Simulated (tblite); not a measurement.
# A workflow on C8H8 (cubane)

Aim: a geometry optimisation (IPEA1-xTB), then a structure relaxation, then a geometry optimisation, then a structure relaxation, then a structure relaxation, then a geometry optimisation of C8H8 (cubane). The setting varied is the optimiser. 

The results are computed with tblite 0.8.0.

## (1) The system as given

C8H8: 16 atoms, total charge 0, spin state singlet. As SMILES, `C12C3C4C1C1C2C3C41`. Geometry: relaxed at GFN2-xTB. The run starts from this shape.

Some bond lengths: C1–C2 1.543 Å, C2–C3 1.543 Å, C1–C4 1.543 Å, C3–C4 1.543 Å, C4–C5 1.543 Å, C1–C6 1.543 Å, C5–C6 1.543 Å, C2–C7 1.543 Å, C6–C7 1.543 Å, C3–C8 1.543 Å, C5–C8 1.544 Å, C7–C8 1.543 Å, C1–H9 1.084 Å, C2–H10 1.083 Å, C3–H11 1.084 Å, C4–H12 1.084 Å. Some angles: C1–C2–C3 90.0°, C1–C2–C7 90.0°, C3–C2–C7 90.0°, C2–C1–C4 90.0°, C2–C1–C6 90.0°, C4–C1–C6 90.0°, C2–C3–C4 90.0°, C2–C3–C8 90.0°, C4–C3–C8 90.0°, C1–C4–C3 90.0°.

## (2) A structure relaxation at IPEA1-xTB (ALPB acetonitrile) (run 1)

molecule.xyz

```xyz
16

C      0.161090    -0.046110    -1.325960
C     -0.644670    -1.063190    -0.490540
C      0.496610    -1.113630     0.547320
C      1.301550    -0.095640    -0.287880
C      0.644190     1.063570     0.490330
C     -0.496450     1.113390    -0.548020
C     -1.301450     0.096300     0.287990
C     -0.160570     0.045520     1.326010
H      0.291840    -0.083910    -2.401040
H     -1.167280    -1.925110    -0.887790
H      0.898750    -2.016800     0.991710
H      2.356950    -0.173330    -0.521260
H      1.166590     1.925450     0.888400
H     -0.899020     2.016310    -0.992000
H     -2.357050     0.174800     0.521470
H     -0.291060     0.082350     2.401250
```

run.py

```python
import json
import numpy as np
from ase.io import read
from tblite.ase import TBLite
from ase.units import kcal, mol as mol_
from ase.units import Debye
from ase.optimize import BFGS

system = read("molecule.xyz")
start = system.get_positions()

system.calc = TBLite(
    method="IPEA1-xTB",
    charge=0,
    solvation=("alpb", "acetonitrile"),
    verbosity=0,
)
opt = BFGS(system, trajectory="opt.traj", logfile="-")
done = opt.run(fmax=0.02, steps=300)
print("converged:", done, "after", opt.nsteps, "steps")
print(f"E: {system.get_potential_energy() / (kcal / mol_):.6f} kcal/mol")
print(f"Dipole: {np.linalg.norm(system.get_dipole_moment()) / Debye:.4f} D")
print("Charges:", np.round(system.get_charges(), 4))
print("Final positions (angstrom):")
for a in system:
    print(f"{a.symbol:<2} {a.x:12.6f} {a.y:12.6f} {a.z:12.6f}")
print(f"largest displacement {np.linalg.norm(system.positions - start, axis=1).max():.4f} angstrom")
json.dump(dict(energy=system.get_potential_energy(), forces=system.get_forces().tolist(), dipole=system.get_dipole_moment().tolist(), charges=system.get_charges().tolist(),
               symbols=system.get_chemical_symbols(), start=start.tolist(), final=system.positions.tolist(), success=bool(done)), open("results.json", "w"))
```

Launch:

```bash
$ python run.py
```

What it wrote:

```text
Step     Time          Energy          fmax
BFGS:    0 hh:mm:ss     -645.034557        0.318957
BFGS:    1 hh:mm:ss     -645.036440        0.194649
BFGS:    2 hh:mm:ss     -645.038548        0.052706
BFGS:    3 hh:mm:ss     -645.038825        0.019916
converged: True after 3 steps
E: -14874.948793 kcal/mol
Dipole: 0.0001 D
Charges: [-0.0227 -0.0227 -0.0227 -0.0227 -0.0227 -0.0227 -0.0227 -0.0227  0.0227
  0.0227  0.0227  0.0227  0.0227  0.0227  0.0227  0.0227]
Final positions (angstrom):
C      0.161258    -0.046022    -1.329336
C     -0.646078    -1.065857    -0.491623
C      0.497723    -1.116370     0.548993
C      1.304867    -0.096215    -0.288589
C      0.645928     1.065957     0.491659
C     -0.497664     1.116319    -0.549227
C     -1.304815     0.096443     0.288622
C     -0.161129     0.045833     1.329280
H      0.291993    -0.083948    -2.402891
H     -1.168194    -1.926653    -0.888528
H      0.899452    -2.018179     0.992349
H      2.358827    -0.173452    -0.521720
H      1.167493     1.926924     0.888982
H     -0.899711     2.017867    -0.992788
H     -2.358688     0.174770     0.521875
H     -0.291244     0.082553     2.402932
largest displacement 0.0034 angstrom
```

Wall time 0.91 s (1 thread of Intel Xeon at 2.70GHz, shared host).

Steps, from the record of the run:

| step | energy from the first frame kept (eV) | largest force (eV/Å) |
| --- | --- | --- |
| 0 | 0.0000 | 0.3190 |
| 1 | -0.0019 | 0.1946 |
| 2 | -0.0040 | 0.0527 |
| 3 | -0.0043 | 0.0199 |

After the run. Some bond lengths: C1–C2 1.547 Å, C2–C3 1.547 Å, C1–C4 1.547 Å, C3–C4 1.547 Å, C4–C5 1.547 Å, C1–C6 1.547 Å, C5–C6 1.547 Å, C2–C7 1.547 Å, C6–C7 1.547 Å, C3–C8 1.547 Å, C5–C8 1.547 Å, C7–C8 1.547 Å, C1–H9 1.082 Å, C2–H10 1.082 Å, C3–H11 1.082 Å, C4–H12 1.082 Å. Some angles: C1–C2–C3 90.0°, C1–C2–C7 90.0°, C3–C2–C7 90.0°, C2–C1–C4 90.0°, C2–C1–C6 90.0°, C4–C1–C6 90.0°, C2–C3–C4 90.0°, C2–C3–C8 90.0°, C4–C3–C8 90.0°, C1–C4–C3 90.0°.

## (3) A structure relaxation at IPEA1-xTB (ALPB acetonitrile) (run 2)

start.xyz

```xyz
16

C      0.161090    -0.046110    -1.325960
C     -0.644670    -1.063190    -0.490540
C      0.496610    -1.113630     0.547320
C      1.301550    -0.095640    -0.287880
C      0.644190     1.063570     0.490330
C     -0.496450     1.113390    -0.548020
C     -1.301450     0.096300     0.287990
C     -0.160570     0.045520     1.326010
H      0.291840    -0.083910    -2.401040
H     -1.167280    -1.925110    -0.887790
H      0.898750    -2.016800     0.991710
H      2.356950    -0.173330    -0.521260
H      1.166590     1.925450     0.888400
H     -0.899020     2.016310    -0.992000
H     -2.357050     0.174800     0.521470
H     -0.291060     0.082350     2.401250
```

xtb_job.py

```python
# IPEA1-xTB geometry optimisation with ASE
import json
import numpy as np
from ase.io import read
from tblite.ase import TBLite
from ase.units import kcal, mol as mol_
from ase.units import Debye
from ase.optimize import LBFGS

molecule = read("start.xyz")
start = molecule.get_positions()

molecule.calc = TBLite(method="IPEA1-xTB", solvation=("alpb", "acetonitrile"), verbosity=0)
opt = LBFGS(molecule, trajectory="opt.traj", logfile="-")
done = opt.run(fmax=0.02, steps=300)
print("converged:", done, "after", opt.nsteps, "steps")
print(f"Potential energy: {molecule.get_potential_energy() / (kcal / mol_):.6f} kcal/mol")
print(f"Dipole: {np.linalg.norm(molecule.get_dipole_moment()) / Debye:.4f} D")
print("Charges:", np.round(molecule.get_charges(), 4))
print("Final positions (angstrom):")
for a in molecule:
    print(f"{a.symbol:<2} {a.x:12.6f} {a.y:12.6f} {a.z:12.6f}")
print(f"largest displacement {np.linalg.norm(molecule.positions - start, axis=1).max():.4f} angstrom")
json.dump(dict(energy=molecule.get_potential_energy(), forces=molecule.get_forces().tolist(), dipole=molecule.get_dipole_moment().tolist(), charges=molecule.get_charges().tolist(),
               symbols=molecule.get_chemical_symbols(), start=start.tolist(), final=molecule.positions.tolist(), success=bool(done)), open("results.json", "w"))
```

Launch:

```bash
$ python xtb_job.py
```

What it wrote:

```text
Step     Time          Energy          fmax
LBFGS:    0 hh:mm:ss     -645.034557        0.318957
LBFGS:    1 hh:mm:ss     -645.036440        0.194649
LBFGS:    2 hh:mm:ss     -645.038548        0.052706
LBFGS:    3 hh:mm:ss     -645.038825        0.019916
converged: True after 3 steps
Potential energy: -14874.948793 kcal/mol
Dipole: 0.0001 D
Charges: [-0.0227 -0.0227 -0.0227 -0.0227 -0.0227 -0.0227 -0.0227 -0.0227  0.0227
  0.0227  0.0227  0.0227  0.0227  0.0227  0.0227  0.0227]
Final positions (angstrom):
C      0.161258    -0.046022    -1.329336
C     -0.646078    -1.065857    -0.491623
C      0.497723    -1.116370     0.548993
C      1.304867    -0.096215    -0.288589
C      0.645928     1.065957     0.491659
C     -0.497664     1.116319    -0.549227
C     -1.304815     0.096443     0.288622
C     -0.161129     0.045833     1.329280
H      0.291993    -0.083948    -2.402891
H     -1.168194    -1.926653    -0.888528
H      0.899452    -2.018179     0.992349
H      2.358827    -0.173452    -0.521720
H      1.167493     1.926924     0.888982
H     -0.899711     2.017867    -0.992788
H     -2.358688     0.174770     0.521875
H     -0.291244     0.082553     2.402932
largest displacement 0.0034 angstrom
```

Run time: 1.8 s. Hardware: 1 thread of Intel Xeon at 2.70GHz, shared host.

The path in brief:

| step | energy from the first frame kept (eV) | largest force (eV/Å) |
| --- | --- | --- |
| 0 | 0.0000 | 0.3190 |
| 1 | -0.0019 | 0.1946 |
| 2 | -0.0040 | 0.0527 |
| 3 | -0.0043 | 0.0199 |

After the run. Some bond lengths: C1–C2 1.547 Å, C2–C3 1.547 Å, C1–C4 1.547 Å, C3–C4 1.547 Å, C4–C5 1.547 Å, C1–C6 1.547 Å, C5–C6 1.547 Å, C2–C7 1.547 Å, C6–C7 1.547 Å, C3–C8 1.547 Å, C5–C8 1.547 Å, C7–C8 1.547 Å, C1–H9 1.082 Å, C2–H10 1.082 Å, C3–H11 1.082 Å, C4–H12 1.082 Å. Some angles: C1–C2–C3 90.0°, C1–C2–C7 90.0°, C3–C2–C7 90.0°, C2–C1–C4 90.0°, C2–C1–C6 90.0°, C4–C1–C6 90.0°, C2–C3–C4 90.0°, C2–C3–C8 90.0°, C4–C3–C8 90.0°, C1–C4–C3 90.0°.

Run 3 isn't shown in full; the table further down has it.

## (4) A geometry optimisation at IPEA1-xTB (ALPB acetonitrile) (run 4)

geom.xyz

```xyz
16

C      0.161090    -0.046110    -1.325960
C     -0.644670    -1.063190    -0.490540
C      0.496610    -1.113630     0.547320
C      1.301550    -0.095640    -0.287880
C      0.644190     1.063570     0.490330
C     -0.496450     1.113390    -0.548020
C     -1.301450     0.096300     0.287990
C     -0.160570     0.045520     1.326010
H      0.291840    -0.083910    -2.401040
H     -1.167280    -1.925110    -0.887790
H      0.898750    -2.016800     0.991710
H      2.356950    -0.173330    -0.521260
H      1.166590     1.925450     0.888400
H     -0.899020     2.016310    -0.992000
H     -2.357050     0.174800     0.521470
H     -0.291060     0.082350     2.401250
```

job.py

```python
import json
import numpy as np
from ase.io import read
from tblite.ase import TBLite
from ase.units import kcal, mol as mol_
from ase.units import Debye
from ase.optimize import FIRE

molecule = read("geom.xyz")
start = molecule.get_positions()

molecule.calc = TBLite(method="IPEA1-xTB", solvation=("alpb", "acetonitrile"), verbosity=0)
opt = FIRE(molecule, trajectory="opt.traj", logfile="-")
done = opt.run(fmax=0.02, steps=300)
print("converged:", done, "after", opt.nsteps, "steps")
print(f"Potential energy: {molecule.get_potential_energy() / (kcal / mol_):.6f} kcal/mol")
print(f"Dipole: {np.linalg.norm(molecule.get_dipole_moment()) / Debye:.4f} D")
print("Charges:", np.round(molecule.get_charges(), 4))
print("Final positions (angstrom):")
for a in molecule:
    print(f"{a.symbol:<2} {a.x:12.6f} {a.y:12.6f} {a.z:12.6f}")
print(f"largest displacement {np.linalg.norm(molecule.positions - start, axis=1).max():.4f} angstrom")
json.dump(dict(energy=molecule.get_potential_energy(), forces=molecule.get_forces().tolist(), dipole=molecule.get_dipole_moment().tolist(), charges=molecule.get_charges().tolist(),
               symbols=molecule.get_chemical_symbols(), start=start.tolist(), final=molecule.positions.tolist(), success=bool(done)), open("results.json", "w"))
```

Launch:

```bash
$ python job.py
```

What it wrote:

```text
Step     Time          Energy          fmax
FIRE:    0 hh:mm:ss     -645.034557        0.318957
FIRE:    1 hh:mm:ss     -645.037792        0.107806
FIRE:    2 hh:mm:ss     -645.038014        0.091819
FIRE:    3 hh:mm:ss     -645.038304        0.063982
FIRE:    4 hh:mm:ss     -645.038518        0.050263
FIRE:    5 hh:mm:ss     -645.038665        0.064799
FIRE:    6 hh:mm:ss     -645.038807        0.054372
FIRE:    7 hh:mm:ss     -645.038905        0.021304
FIRE:    8 hh:mm:ss     -645.038861        0.024823
FIRE:    9 hh:mm:ss     -645.038864        0.023375
FIRE:   10 hh:mm:ss     -645.038870        0.020676
FIRE:   11 hh:mm:ss     -645.038878        0.016889
converged: True after 11 steps
Potential energy: -14874.950009 kcal/mol
Dipole: 0.0002 D
Charges: [-0.0227 -0.0227 -0.0227 -0.0227 -0.0227 -0.0227 -0.0227 -0.0227  0.0227
  0.0227  0.0227  0.0227  0.0227  0.0227  0.0227  0.0227]
Final positions (angstrom):
C      0.161307    -0.046010    -1.330171
C     -0.646469    -1.066555    -0.491902
C      0.497966    -1.117059     0.549459
C      1.305713    -0.096414    -0.288775
C      0.646419     1.066545     0.491986
C     -0.497957     1.117095    -0.549503
C     -1.305662     0.096493     0.288770
C     -0.161307     0.045935     1.330120
H      0.292071    -0.083954    -2.404311
H     -1.168854    -1.927814    -0.889074
H      0.900023    -2.019315     0.992914
H      2.360255    -0.173584    -0.522082
H      1.168219     1.928031     0.889419
H     -0.900235     2.019096    -0.993374
H     -2.360050     0.174709     0.522202
H     -0.291417     0.082772     2.404311
largest displacement 0.0043 angstrom
```

It took 1.9 s on 1 thread of Intel Xeon at 2.70GHz, shared host.

The path in brief:

| step | energy from the first frame kept (eV) | largest force (eV/Å) |
| --- | --- | --- |
| 0 | 0.0000 | 0.3190 |
| 1 | -0.0032 | 0.1078 |
| 2 | -0.0035 | 0.0918 |
| 3 | -0.0037 | 0.0640 |
| 4 | -0.0040 | 0.0503 |
| 5 | -0.0041 | 0.0648 |
| 6 | -0.0043 | 0.0544 |
| 7 | -0.0043 | 0.0213 |
| 8 | -0.0043 | 0.0248 |
| 9 | -0.0043 | 0.0234 |
| 10 | -0.0043 | 0.0207 |
| 11 | -0.0043 | 0.0169 |

After the run. Some bond lengths: C1–C2 1.548 Å, C2–C3 1.548 Å, C1–C4 1.548 Å, C3–C4 1.548 Å, C4–C5 1.548 Å, C1–C6 1.548 Å, C5–C6 1.548 Å, C2–C7 1.548 Å, C6–C7 1.548 Å, C3–C8 1.548 Å, C5–C8 1.548 Å, C7–C8 1.548 Å, C1–H9 1.083 Å, C2–H10 1.083 Å, C3–H11 1.083 Å, C4–H12 1.083 Å. Some angles: C1–C2–C3 90.0°, C1–C2–C7 90.0°, C3–C2–C7 90.0°, C2–C1–C4 90.0°, C2–C1–C6 90.0°, C4–C1–C6 90.0°, C2–C3–C4 90.0°, C2–C3–C8 90.0°, C4–C3–C8 90.0°, C1–C4–C3 90.0°.

Run 5 isn't shown in full; the table further down has it.

## (5) A structure relaxation at IPEA1-xTB (ALPB acetonitrile) (run 6)

molecule.xyz is that of step 2.

xtb_job.py

```python
import json
import numpy as np
from ase.io import read
from tblite.ase import TBLite
from ase.units import Debye
from ase.optimize import MDMin

system = read("molecule.xyz")
start = system.get_positions()

system.calc = TBLite(
    method="IPEA1-xTB",
    multiplicity=1,
    solvation=("alpb", "acetonitrile"),
    verbosity=0,
)
opt = MDMin(system, trajectory="opt.traj", logfile="-")
done = opt.run(fmax=0.02, steps=300)
print("converged:", done, "after", opt.nsteps, "steps")
print(f"Potential energy: {system.get_potential_energy():.6f} eV")
print(f"Dipole: {np.linalg.norm(system.get_dipole_moment()) / Debye:.4f} D")
for a, q in zip(system, system.get_charges()):
    print(f"{a.symbol}{a.index + 1} {q:+.4f}")
print("Final positions (angstrom):")
for a in system:
    print(f"{a.symbol:<2} {a.x:12.6f} {a.y:12.6f} {a.z:12.6f}")
print(f"largest displacement {np.linalg.norm(system.positions - start, axis=1).max():.4f} angstrom")
json.dump(dict(energy=system.get_potential_energy(), forces=system.get_forces().tolist(), dipole=system.get_dipole_moment().tolist(), charges=system.get_charges().tolist(),
               symbols=system.get_chemical_symbols(), start=start.tolist(), final=system.positions.tolist(), success=bool(done)), open("results.json", "w"))
```

Launch:

```bash
$ python xtb_job.py
```

What it wrote:

```text
Step     Time          Energy          fmax
MDMin:    0 hh:mm:ss     -645.034557        0.318957
MDMin:    1 hh:mm:ss     -645.032080        0.400260
MDMin:    2 hh:mm:ss     -644.997481        1.062680
MDMin:    3 hh:mm:ss     -644.746605        2.842129
MDMin:    4 hh:mm:ss     -642.800398        7.657838
MDMin:    5 hh:mm:ss     -633.009607       20.774671
MDMin:    6 hh:mm:ss     -641.180699        8.644390
MDMin:    7 hh:mm:ss     -640.018156       11.890594
MDMin:    8 hh:mm:ss     -638.220593       12.022051
MDMin:    9 hh:mm:ss     -640.850547       10.390837
MDMin:   10 hh:mm:ss     -638.045699       12.074794
MDMin:   11 hh:mm:ss     -640.989191       10.077821
MDMin:   12 hh:mm:ss     -637.923880       12.133098
MDMin:   13 hh:mm:ss     -641.012734       10.021242
MDMin:   14 hh:mm:ss     -637.914596       12.139248
MDMin:   15 hh:mm:ss     -641.022649       10.004715
[... 277 lines of this table left out ...]
MDMin:  293 hh:mm:ss     -641.016890       10.008063
MDMin:  294 hh:mm:ss     -637.909479       12.136489
MDMin:  295 hh:mm:ss     -641.016898       10.008066
MDMin:  296 hh:mm:ss     -637.909568       12.136410
MDMin:  297 hh:mm:ss     -641.016848       10.008083
MDMin:  298 hh:mm:ss     -637.909486       12.136363
MDMin:  299 hh:mm:ss     -641.016739       10.008211
MDMin:  300 hh:mm:ss     -637.909533       12.136331
converged: False after 300 steps
Potential energy: -637.909533 eV
Dipole: 0.0000 D
C1 -0.0002
C2 -0.0002
C3 -0.0003
C4 -0.0002
C5 -0.0002
C6 -0.0003
C7 -0.0002
C8 -0.0002
H9 +0.0002
H10 +0.0002
H11 +0.0003
H12 +0.0002
H13 +0.0002
H14 +0.0003
H15 +0.0002
H16 +0.0002
Final positions (angstrom):
C      0.149843    -0.043667    -1.240988
C     -0.603299    -0.995298    -0.458025
C      0.464859    -1.041804     0.513023
C      1.217912    -0.090114    -0.269999
C      0.603302     0.995295     0.458024
C     -0.464856     1.041799    -0.513024
C     -1.217910     0.090110     0.269998
C     -0.149840     0.043663     1.240986
H      0.303836    -0.088457    -2.515479
H     -1.223103    -2.017443    -0.928183
H      0.942021    -2.111729     1.039875
H      2.468777    -0.182351    -0.547311
H      1.223105     2.017438     0.928181
H     -0.942019     2.111727    -1.039877
H     -2.468773     0.182348     0.547309
H     -0.303834     0.088454     2.515479
largest displacement 0.1152 angstrom
```

Wall time 6.6 s (1 thread of Intel Xeon at 2.70GHz, shared host).

The iterations ended before the threshold was met.

## (6) The series

| run | optimiser | energy (Eh) | dipole moment (D) | wall time |
| --- | --- | --- | --- | --- |
| 1 | BFGS | -23.704740 | 0.00 | 0.91 s |
| 2 | LBFGS | -23.704740 | 0.00 | 1.8 s |
| 3 | BFGSLineSearch | -23.704743 | 0.00 | 1.9 s |
| 4 | FIRE | -23.704742 | 0.00 | 1.9 s |
| 5 | FIRE2 | -23.704742 | 0.00 | 1.6 s |
| 6 | MDMin | not converged | – | 6.6 s |

## (7) Summary of results

| quantity | value |
| --- | --- |
| run 5, IPEA1-xTB: total energy at the end | -23.70474 Eh |
| run 5, IPEA1-xTB: dipole moment | 0.00 D |

**Reading.** The lowest energy is that of run 3; the highest lies 0.000 eV above it. All runs together took 15 s, the longest 6.6 s. 1 of the 6 runs did not end normally.
